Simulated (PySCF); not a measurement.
# C₄H₁₁FSi₂: runs on many settings

Which settings matter for C₄H₁₁FSi₂ (`F[C@H]1C[Si@H](C[SiH3])C1`), and how do bad ones show?

Programs: PySCF 2.14.0, with density-fitted response routines of our own. Each step states its level of theory. These are calculated values for one molecule in the gas phase, unless marked as measured. Atoms are numbered from 0 throughout.

## 1. Starting geometry

18 atoms, charge 0, multiplicity 1; geometry from: GFN2-xTB.

Bonds of the start (Å): F0–C1 1.38, C1–C2 1.53, C2–Si3 1.91, Si3–C4 1.89, C4–Si5 1.90, Si3–C6 1.92, C6–C1 1.53, C1–H7 1.09, C2–H8 1.09, C2–H9 1.09, Si3–H10 1.47, C4–H11 1.09, C4–H12 1.09, Si5–H13 1.46, Si5–H14 1.46, Si5–H15 1.47, C6–H16 1.09, C6–H17 1.09.

## 2. Nuclear shieldings: PBE0/pcSseg-1

Job settings and geometry (Å):

```
{"job": {"kind": "nmr", "xc": "PBE0", "basis": "pcSseg-1", "pop": false, "grid": 3}, "charge": 0, "multiplicity": 1}
F     -3.432199    -0.302258    -1.047902
C     -2.200786    -0.439716    -0.438557
C     -1.057246    -0.573667    -1.453179
Si    -0.067644     0.793061    -0.551121
C      1.377844     0.198961     0.519059
Si     2.894324    -0.413803    -0.452764
C     -1.777183     0.828320     0.313886
H     -2.292810    -1.312193     0.215880
H     -0.651512    -1.579532    -1.523295
H     -1.404001    -0.286650    -2.443161
H      0.263139     1.975752    -1.352525
H      1.038177    -0.596931     1.182160
H      1.687398     1.019844     1.164685
H      3.359600     0.653723    -1.338797
H      2.540411    -1.595562    -1.239853
H      3.958976    -0.765376     0.492076
H     -1.840455     0.737290     1.395060
H     -2.404793     1.665055     0.017171
```

Method: GIAO PBE0/pcSseg-1 NMR shielding, non-relativistic, gas phase.

Command:

```console
$ OMP_NUM_THREADS=1 python probes_run.py task.json out
```

The driver reads the jobs from task.json and runs them one after another.

Standard output:

```text
coarse grid: 15504 points
cycle   1  E = -837.1490608172  dE =  5.195e-01  |g| = 6.238e-01  |ddm| = 3.718e+00
cycle   2  E = -837.1144918327  dE =  3.457e-02  |g| = 7.733e-01  |ddm| = 1.044e+00
cycle   3  E = -837.2305917154  dE = -1.161e-01  |g| = 5.384e-02  |ddm| = 5.911e-01
cycle   4  E = -837.2308780269  dE = -2.863e-04  |g| = 3.201e-02  |ddm| = 5.264e-02
cycle   5  E = -837.2310777810  dE = -1.998e-04  |g| = 4.872e-03  |ddm| = 2.789e-02
cycle   6  E = -837.2310834263  dE = -5.645e-06  |g| = 9.891e-04  |ddm| = 6.294e-03
final grid: 216984 points
cycle   7  E = -837.2783336862  dE = -3.195e-05  |g| = 8.520e-03  |ddm| = 2.452e-02
cycle   8  E = -837.2783195279  dE =  1.416e-05  |g| = 1.178e-02  |ddm| = 1.675e-02
cycle   9  E = -837.2783514166  dE = -3.189e-05  |g| = 9.781e-04  |ddm| = 9.408e-03
cycle  10  E = -837.2783515508  dE = -1.342e-07  |g| = 2.814e-04  |ddm| = 8.553e-04
cycle  11  E = -837.2783515633  dE = -1.245e-08  |g| = 4.185e-05  |ddm| = 2.174e-04
cycle  12  E = -837.2783515636  dE = -3.479e-10  |g| = 1.489e-05  |ddm| = 5.439e-05
converged SCF energy = -837.2783515636

GIAO shielding tensors (ppm)
atom      isotropic    diamagn.    paramagn.     s11        s22        s33       span
  0 F      332.795     468.631    -135.836    273.910    359.377    365.098     91.188
  1 C       96.629     250.391    -153.762     60.575     81.784    147.528     86.953
  2 C      161.876     254.560     -92.684    136.447    155.489    193.693     57.246
  3 Si     377.585     880.413    -502.829    318.250    368.146    446.358    128.108
  4 C      194.965     258.655     -63.689    186.261    197.675    200.961     14.700
  5 Si     426.244     878.802    -452.558    404.826    407.163    466.745     61.919
  6 C      159.658     254.717     -95.059    133.638    155.714    189.621     55.983
  7 H       26.374      31.701      -5.327     23.133     27.557     28.431      5.298
  8 H       29.792      32.235      -2.443     25.735     28.541     35.100      9.365
  9 H       29.768      30.773      -1.005     26.439     28.450     34.415      7.976
 10 H       26.757      29.845      -3.088     22.889     25.844     31.538      8.649
 11 H       31.842      34.011      -2.170     26.543     30.078     38.903     12.360
 12 H       31.631      31.474       0.157     26.302     29.092     39.499     13.197
 13 H       27.835      28.165      -0.329     24.210     26.185     33.111      8.901
 14 H       27.795      28.682      -0.887     23.984     26.977     32.425      8.441
 15 H       27.554      27.738      -0.185     23.863     25.160     33.638      9.774
 16 H       29.820      31.880      -2.061     26.217     27.852     35.390      9.173
 17 H       29.716      30.622      -0.906     26.508     28.099     34.541      8.033
```

It took 71 s on 1 thread of Arm Neoverse N1, shared host; peak memory 0.84 GiB.

The references, computed at this level on geometries of the same kind, shield at (ppm): 1H TMS 31.72, 13C TMS 186.9, 29Si TMS 349.2, 19F CFCl3 170.9. Their shielding less the atom's gives the shift. The references are single molecules in the gas phase, so shifts against H2O, NH3, PH3, H3PO4 or CFCl3 are not on the usual liquid scales and can be off by tens of ppm. Atoms listed in one row are averaged.

| atoms | environment | σ (ppm) | δ (ppm) | δ scaled to CDCl3 |
| --- | --- | --- | --- | --- |
| C1 | sp3 CH bonded to F | 96.6 | 90.3 | 86.2 |
| C2, C6 | sp3 CH2 bonded to Si | 160.8 | 26.2 | 23.6 |
| C4 | sp3 CH2 bonded to 2 Si | 195.0 | -8.0 | -9.8 |
| H7 | hydrogen on an sp3 CH bonded to F | 26.37 | 5.34 | 5.14 |
| H10 | hydrogen on a silicon bonded to 3 C, in a 4-membered ring | 26.76 | 4.96 | – |
| H13, H14, H15 | hydrogen on a silicon bonded to C | 27.73 | 3.99 | – |
| H9, H17 | hydrogen on an sp3 CH2 bonded to Si | 29.74 | 1.97 | 1.97 |
| H8, H16 | hydrogen on an sp3 CH2 bonded to Si | 29.81 | 1.91 | 1.91 |
| H11, H12 | hydrogen on an sp3 CH2 bonded to 2 Si | 31.74 | -0.02 | 0.09 |
| F0 | fluorine on an sp3 carbon | 332.8 | -161.8 | – |
| Si3 | silicon bonded to 3 C, H, in a 4-membered ring | 377.6 | -28.4 | – |
| Si5 | silicon bonded to C, 3 H | 426.2 | -77.1 | – |

The scaled column applies a straight-line fit of computed shieldings to shifts measured in CDCl3; 19F shifts take a fit of their own (root-mean-square error 0.16 ppm for H, 1.9 ppm for C).

Ring of atoms C1, C2, Si3, C6: NICS(0) 0.3, NICS(1) -1.3, NICS(1)zz 4.2 ppm (means of both faces). The ring holds saturated atoms, so no π current runs round it: these values come from its σ bonds, any local π bonds and neighbouring rings, and say nothing of aromaticity.

Orbitals, density, ELF and potential are computed afterwards from the orbital file.

Frontier orbitals at PBE0/pcSseg-1, with the share of their density that lies nearest to each atom:

| orbital | energy (eV) | lies on |
| --- | --- | --- |
| HOMO | -7.99 | C6 33 %; Si3 15 %; C4 8 % |
| LUMO | 0.42 | Si3 21 %; H10 16 %; H13, H14, H15 about 8 % each |

ELF in a plane through or near 7 of the atoms.

Ten even steps from '0' (0.00) to '9' (1.00):
```
0000000000000000000000000000
0000000000000000000000000000
0000000000000000000000000000
0000000002530000131000000000
0000000039982001687200000000
0000000049994002898300000000
0000000038995113898410000000
0001663126646436756410000000
0007999458227626668400000000
0018999017867511288425400000
0006996671754343342478710000
0002574331310265782667710000
0000013999500276473278610000
0000015999800699740045300000
0000006999800799730001000000
0000004999600599510000000000
0000000577100044100000000000
0000000000000000000000000000
0000000000000000000000000000
0000000000000000000000000000
```
The map spans 13.3 Å across and 9.0 Å up, centred on the molecule. Atoms in the plane (x, y in Å): F0 (3.4, -0.7), C1 (2.2, -0.3), C4 (-1.4, 0.8), Si5 (-2.9, -0.3), H8 (0.6, -1.9), H12 (-1.7, 1.8), H14 (-2.6, -1.7).

log10 of the density (e/Å³) in the same plane.

Ten even steps from '0' (-4.0) to '9' (1.6):
```
0000000000000000000000000000
0000000000000000000000000000
0000000001111001111100000000
0000000123333222333321000000
0000011234544334455432000000
0001122345665444666542100000
0012233456766545676543200000
0022344456776556777643200000
0123456666897656677654320000
0124566666776655677665531000
0123566996665556679777642000
0123456776554566777788742000
0012345676544567776677642000
0011245676543567765555531000
0001234566433566654444310000
0000123454332455543222100000
0000012333222334432210000000
0000001121110122221000000000
0000000000000001100000000000
0000000000000000000000000000
```
The map spans 13.3 Å across and 9.0 Å up, centred on the molecule. Atoms in the plane (x, y in Å): F0 (3.4, -0.7), C1 (2.2, -0.3), C4 (-1.4, 0.8), Si5 (-2.9, -0.3), H8 (0.6, -1.9), H12 (-1.7, 1.8), H14 (-2.6, -1.7).

On the surface of density 0.002 e/bohr³ the electrostatic potential runs from -1.20 V near F0 to 1.16 V near Si3.

## 3. Shielding tensors: PBE0/pcX-1

The job, as its differences from that of step 2:

```diff
@@ -1,2 +1,2 @@
-{"job": {"kind": "nmr", "xc": "PBE0", "basis": "pcSseg-1", "pop": false, "grid": 3}, "charge": 0, "multiplicity": 1}
+{"job": {"kind": "nmr", "xc": "PBE0", "basis": "pcX-1", "pop": false, "grid": 0, "scf": {"max_cycle": 56}}, "charge": 0, "multiplicity": 1}
 F     -3.432199    -0.302258    -1.047902
```

Level: PBE0/pcX-1.

Standard output:

```text
KeyError: 'Element h (Z=1) not found in basis pcX-1 version 1'
```

Run time: 0.05 s. Hardware: 1 thread of Arm Neoverse N1, shared host.

Diagnosis: The basis pcX-1 has no functions for an element of the molecule, so the input was refused before any integral. The remedy is to choose a basis that covers all elements.

## 4. Excited states and response: BP86/6-311G**

The job, as its differences from that of step 3:

```diff
@@ -1,2 +1,2 @@
-{"job": {"kind": "nmr", "xc": "PBE0", "basis": "pcX-1", "pop": false, "grid": 0, "scf": {"max_cycle": 56}}, "charge": 0, "multiplicity": 1}
+{"job": {"kind": "uv", "xc": "BP86", "basis": "6-311G**", "nstates": 12, "ntriplets": 2, "tda": true, "scf": {"max_cycle": 68}}, "charge": 0, "multiplicity": 5}
 F     -3.432199    -0.302258    -1.047902
```

Level: BP86/6-311G**.

Standard output:

```text
NotImplementedError: this response code serves closed shells only; the SCF ended at -837.52067293 Eh with <S^2> = 6.0040
```

It took 1.8 min on 1 thread of Arm Neoverse N1, shared host; peak memory 0.52 GiB.

Why it failed: The input makes an open shell, and this response code serves closed shells alone. 

(Part 1 of 2 ends here.)
